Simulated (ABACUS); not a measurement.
# RaF2 (P1) in ABACUS: convergence with k mesh

Aim: find how far k mesh must go before the results for RaF2 settle, at RPBE. This setting moves, with any that are tied to it; all else stays.

Program: ABACUS 3.10.1. These are calculated values, not measurements. Logs are shortened: lines on timing, memory, paths and dates and some standing lists are left out, and cuts for length are marked.

## 1. The cell of the first run

The typed cell holds 3 atoms: a = 4.503 Å, b = 4.503 Å, c = 4.503 Å, α = 60.00°, β = 60.00°, γ = 60.00°.

The cell isn't the ideal one: atoms moved at random.

## 2. With k mesh 1 × 1 × 1

File INPUT:

```
INPUT_PARAMETERS
suffix              RaF2
calculation         scf
basis_type          lcao
pseudo_dir          ./
orbital_dir         ./
symmetry            1
dft_functional      GGA_X_RPBE+GGA_C_PBE
ecutwfc             100
pseudo_rcut         7
nspin               1
nbands              21
ks_solver           genelpa
smearing_method     gauss
smearing_sigma      0.00734986
scf_thr             1e-07
scf_nmax            100
mixing_type         broyden
mixing_beta         0.7
cal_force           1
cal_stress          1
out_mul             1
```

File STRU:

```
ATOMIC_SPECIES
Ra 226.0254 Ra.upf
F 18.9984 F.upf

NUMERICAL_ORBITAL
Ra_confined-atom_9au_3s2p2d.orb
F_confined-atom_6au_2s2p1d.orb

LATTICE_CONSTANT
1.8897261246

LATTICE_VECTORS
0.0000000000 3.1840000000 3.1840000000
3.1840000000 0.0000000000 3.1840000000
3.1840000000 3.1840000000 0.0000000000

ATOMIC_POSITIONS
Direct

Ra
0.0
1
0.0008130000 0.0005720000 0.0129710000 1 1 1

F
0.0
2
0.7483460000 0.7519650000 0.7531920000 1 1 1
0.2492050000 0.2423260000 0.2473010000 1 1 1
```

File KPT:

```
K_POINTS
0
Gamma
1 1 1 0 0 0
```

Potentials or basis: PseudoDojo NC SR 0.4.1 PBE standard, unnamed-code NC actinides, DZP LCAO (the cutoffs set its grid).

Launch:

```sh
$ OMP_NUM_THREADS=1 mpirun -np 4 abacus > log
```

Wall time 12 s (4 MPI ranks of Intel Xeon Platinum 8488C (Sapphire Rapids), shared host); peak memory 0.52 GiB.

Results:

```yaml
Free_energy: -5205.8601 eV
Pressure: -0.7 GPa
Largest_force: 0.399 eV/Å
Band_gap_on_the_k_mesh: 6.35 eV, direct
Mulliken_charges: Ra +1.48; F -0.74 e
```

## 3. With k mesh 2 × 2 × 2

INPUT is that of step 2.

STRU is that of step 2.

File KPT:

```
K_POINTS
0
Gamma
2 2 2 0 0 0
```

Potentials or basis: PseudoDojo NC SR 0.4.1 PBE standard, unnamed-code NC actinides, DZP LCAO (the cutoffs set its grid).

Launch:

```sh
$ OMP_NUM_THREADS=1 mpirun -np 4 abacus > log
```

It took 9.4 s on 4 MPI ranks of Intel Xeon Platinum 8488C (Sapphire Rapids), shared host; peak memory 0.52 GiB.

What came out:

```yaml
Free_energy: -5204.9442 eV
Pressure: 6.9 GPa
Largest_force: 0.368 eV/Å
Band_gap_on_the_k_mesh: 6.25 eV, direct
Mulliken_charges: Ra +1.49; F -0.75, -0.74 e
```

## 4. With k mesh 3 × 3 × 3

INPUT is that of step 3.

STRU is that of step 3.

File KPT:

```
K_POINTS
0
Gamma
3 3 3 0 0 0
```

Launch:

```sh
$ OMP_NUM_THREADS=1 mpirun -np 4 abacus > log
```

It took 10 s on 4 MPI ranks of Intel Xeon Platinum 8488C (Sapphire Rapids), shared host; peak memory 0.52 GiB.

Results:

```yaml
Free_energy: -5204.9962 eV
Pressure: 6.5 GPa
Largest_force: 0.375 eV/Å
Band_gap_on_the_k_mesh: 6.23 eV, indirect (least direct gap 6.27 eV)
Mulliken_charges: Ra +1.47; F -0.74 e
```

## 5. With k mesh 4 × 4 × 4

INPUT is that of step 4.

STRU is that of step 4.

File KPT:

```
K_POINTS
0
Gamma
4 4 4 0 0 0
```

Launch:

```sh
$ OMP_NUM_THREADS=1 mpirun -np 4 abacus > log
```

Run time: 10 s. Hardware: 4 MPI ranks of Intel Xeon Platinum 8488C (Sapphire Rapids), shared host; peak memory 0.52 GiB.

It converged, with:

```
Free energy            : -5204.9970 eV
Pressure               : 6.5 GPa
Largest force          : 0.376 eV/Å
Band gap on the k mesh : 6.20 eV, indirect (least direct gap 6.27 eV)
Mulliken charges       : Ra +1.47; F -0.74 e
```

## 6. With k mesh 5 × 5 × 5

INPUT is that of step 5.

STRU is that of step 5.

File KPT:

```
K_POINTS
0
Gamma
5 5 5 0 0 0
```

Potentials or basis: PseudoDojo NC SR 0.4.1 PBE standard, unnamed-code NC actinides, DZP LCAO (the cutoffs set its grid).

Launch:

```sh
$ OMP_NUM_THREADS=1 mpirun -np 4 abacus > log
```

It took 9.4 s on 4 MPI ranks of Intel Xeon Platinum 8488C (Sapphire Rapids), shared host; peak memory 0.56 GiB.

Results (log left out):

```yaml
Free_energy: -5204.9972 eV
Pressure: 6.5 GPa
Largest_force: 0.376 eV/Å
Band_gap_on_the_k_mesh: 6.21 eV, indirect (least direct gap 6.27 eV)
Mulliken_charges: Ra +1.47; F -0.74 e
```

## 7. With k mesh 6 × 6 × 6

INPUT is that of step 6.

STRU is that of step 6.

File KPT:

```
K_POINTS
0
Gamma
6 6 6 0 0 0
```

Launch:

```sh
$ OMP_NUM_THREADS=1 mpirun -np 4 abacus > log
```

Run time: 11 s. Hardware: 4 MPI ranks of Intel Xeon Platinum 8488C (Sapphire Rapids), shared host; peak memory 0.56 GiB.

Results (log left out):

* Free energy: -5204.9972 eV
* Pressure: 6.5 GPa
* Largest force: 0.376 eV/Å
* Band gap on the k mesh: 6.21 eV, indirect (least direct gap 6.27 eV)
* Mulliken charges: Ra +1.47; F -0.74 e

## 8. With k mesh 8 × 8 × 8

INPUT is that of step 7.

STRU is that of step 7.

File KPT:

```
K_POINTS
0
Gamma
8 8 8 0 0 0
```

Potentials or basis: PseudoDojo NC SR 0.4.1 PBE standard, unnamed-code NC actinides, DZP LCAO (the cutoffs set its grid).

Launch:

```sh
$ OMP_NUM_THREADS=1 mpirun -np 4 abacus > log
```

running log:

```text
[... set-up lines left out ...]
 LCAO ALGORITHM --------------- ION=   1  ELEC=   1--------------------------------

 Density error is 0.0775999418052
----------------------------------------------------------
     Energy           Rydberg                 eV
----------------------------------------------------------
 E_KohnSham     -382.3477541584      -5202.1080740572
 E_Harris       -378.0440367176      -5143.5529942803
 E_Fermi        0.6879011095         9.3593747501
----------------------------------------------------------

 LCAO ALGORITHM --------------- ION=   1  ELEC=   2--------------------------------

 Density error is 0.0560386392753
----------------------------------------------------------
     Energy           Rydberg                 eV
----------------------------------------------------------
 E_KohnSham     -382.5144892932      -5204.3766219475
 E_Harris       -386.2394584961      -5255.0574279815
 E_Fermi        0.6956268779         9.4644892216
----------------------------------------------------------

 LCAO ALGORITHM --------------- ION=   1  ELEC=   3--------------------------------

 Density error is 0.0178621089064
----------------------------------------------------------
     Energy           Rydberg                 eV
----------------------------------------------------------
 E_KohnSham     -382.5600569132      -5204.9966012233
 E_Harris       -382.6605627796      -5206.3640536888
 E_Fermi        0.6970381946         9.4836911702
----------------------------------------------------------
[... 58 lines left out ...]
 Density error is 1.26995872241e-06
----------------------------------------------------------
     Energy           Rydberg                 eV
----------------------------------------------------------
 E_KohnSham     -382.5601011245      -5204.9972027500
 E_Harris       -382.5600565788      -5204.9965966742
 E_Fermi        0.7046091523         9.5866993342
----------------------------------------------------------

 LCAO ALGORITHM --------------- ION=   1  ELEC=  10--------------------------------

 Density error is 2.16334849084e-07
----------------------------------------------------------
     Energy           Rydberg                 eV
----------------------------------------------------------
 E_KohnSham     -382.5601011246      -5204.9972027504
 E_Harris       -382.5601163446      -5204.9974098296
 E_Fermi        0.7046086003         9.5866918242
----------------------------------------------------------

 LCAO ALGORITHM --------------- ION=   1  ELEC=  11--------------------------------

 Density error is 6.31437790882e-09
----------------------------------------------------------
     Energy           Rydberg                 eV
----------------------------------------------------------
 E_KohnSham     -382.5601011246      -5204.9972027504
 E_KS(sigma->0) -382.5601011246      -5204.9972027504
 E_Harris       -382.5601012107      -5204.9972039226
 E_band         -42.5110102490       -578.3919671223
 E_one_elec     -187.0752151515      -2545.2888806360
 E_Hartree      101.2893196392       1378.1118936366
 E_xc           -60.9107260966       -828.7329442315
 E_Ewald        -235.8634795157      -3209.0872715194
 E_entropy(-TS) -0.0000000000        -0.0000000000
 E_descf        0.0000000000         0.0000000000
 E_exx          0.0000000000         0.0000000000
 E_Fermi        0.7046085267         9.5866908227
----------------------------------------------------------

 charge density convergence is achieved
 final etot is -5204.9972028 eV
 EFERMI = 9.5866908227 eV

 STATE ENERGY(eV) AND OCCUPATIONS    NSPIN == 1
 1/260 kpoint (Cartesian) = 0.0000 0.0000 0.0000 (1851 pws)
       1       -53.6041     0.00390625
       2       -53.6021     0.00390625
       3       -53.5891     0.00390625
       4       -53.5830     0.00390625
       5       -53.5763     0.00390625
       6       -19.6817     0.00390625
[... 13 lines left out ...]
      20        15.3247        0.00000
      21        17.4123        0.00000

 2/260 kpoint (Cartesian) = -0.019629 0.019629 0.019629 (1852 pws)
       1       -53.6041     0.00781250
       2       -53.6020     0.00781250
       3       -53.5891     0.00781250
       4       -53.5830     0.00781250
       5       -53.5763     0.00781250
       6       -19.6680     0.00781250
[... 85 lines left out ...]
 6/260 kpoint (Cartesian) = 0.019629 -0.019629 0.019629 (1855 pws)
       1       -53.6041     0.00781250
       2       -53.6021     0.00781250
       3       -53.5891     0.00781250
       4       -53.5830     0.00781250
       5       -53.5763     0.00781250
       6       -19.6683     0.00781250
[... 13 lines left out ...]
      20        15.3329        0.00000
      21        17.2068        0.00000

[... levels at 254 further k points ...]

 correction force for each atom along direction 1 is -7.05420e-07
 correction force for each atom along direction 2 is -1.09672e-06
 correction force for each atom along direction 3 is 7.69562e-07
------------------------------------------------------------------------------------------
 TOTAL-FORCE (eV/Angstrom)
------------------------------------------------------------------------------------------
                       Ra1        -0.2609413983        -0.2463461602        -0.1121923011
                        F1         0.0018837990         0.0716192763        -0.0353259198
                        F2         0.2590575993         0.1747268839         0.1475182210
------------------------------------------------------------------------------------------

----------------------------------------------------------------
 TOTAL-STRESS (KBAR)
----------------------------------------------------------------
        64.6548866926         4.3083387957         2.3843777412
         4.3083387957        64.7124516282         5.9780134029
         2.3843777412         5.9780134029        65.0413379289
----------------------------------------------------------------
 TOTAL-PRESSURE: 64.802892 KBAR

 --------------------------------------------
 !FINAL_ETOT_IS -5204.9972027503717982 eV
 --------------------------------------------
```

mulliken.txt:

```text
 0
CALCULATE THE MULLIkEN ANALYSIS FOR EACH ATOM
 Total charge:	34
Decomposed Mulliken populations
0                             Zeta of Ra              Spin 1
s                                      0              1.9981
s                                      1              0.1247
s                                      2             -0.0024
SUM OVER M+Zeta                                       2.1204

pz                                     0              1.9948
px                                     0              1.9948
py                                     0              1.9948
SUM OVER M                                            5.9845
pz                                     1              0.0324
px                                     1              0.0324
py                                     1              0.0324
SUM OVER M                                            0.0971
SUM OVER M+Zeta                                       6.0816
[... 63 lines left out ...]
dz^2                                   0              0.0010
dxz                                    0              0.0022
dyz                                    0              0.0023
dx^2-y^2                               0              0.0010
dxy                                    0              0.0022
SUM OVER M                                            0.0088
SUM OVER M+Zeta                                       0.0088

SUM OVER M+Zeta+L                                     7.7357

Total Charge on atom:                  F              7.7357
```

It took 16 s on 4 MPI ranks of Intel Xeon Platinum 8488C (Sapphire Rapids), shared host; peak memory 0.64 GiB.

Results:

```
Free energy            : -5204.9972 eV
Pressure               : 6.5 GPa
Largest force          : 0.376 eV/Å
Band gap on the k mesh : 6.20 eV, indirect (least direct gap 6.27 eV)
Mulliken charges       : Ra +1.47; F -0.74 e
```

## 9. The series at a glance

```
   k mesh  energy less the tightest run, at zero smearing (meV/atom)  pressure (GPa)  largest force (eV/Å)  gap on the mesh (eV)  SCF cycles  CPU time (s)
1 × 1 × 1                                                    -287.63           -0.70                 0.399                 6.353          11            46
2 × 2 × 2                                                      17.68            6.90                 0.368                 6.246          11            36
3 × 3 × 3                                                       0.32            6.49                 0.375                 6.228          11            40
4 × 4 × 4                                                       0.05            6.48                 0.376                 6.197          11            38
5 × 5 × 5                                                       0.00            6.48                 0.376                 6.206          11            36
6 × 6 × 6                                                       0.00            6.48                 0.376                 6.209          11            43
8 × 8 × 8                                                       0.00            6.48                 0.376                 6.197          11            62
```

Against the tightest run, the energy stays within 1 meV/atom from 3 × 3 × 3 on; the pressure stays within 0.1 GPa from 3 × 3 × 3 on; the largest force stays within 0.005 eV/Å from 3 × 3 × 3 on. Not settled before the last step: the gap on the mesh (to 0.01 eV). Meshes of other sizes hit other points, so gaps and Fermi surfaces needn't settle smoothly. The tightest run that finished is the yardstick and may itself not be fully converged.

Caveats: the atomic orbitals were generated for these runs and aren't a published set; the potentials were made for another functional, which shifts forces and pressure; spin-orbit coupling is left out, which moves the levels of the heavy elements; the basis of atomic orbitals isn't converged, which shifts pressures, moduli and gaps.
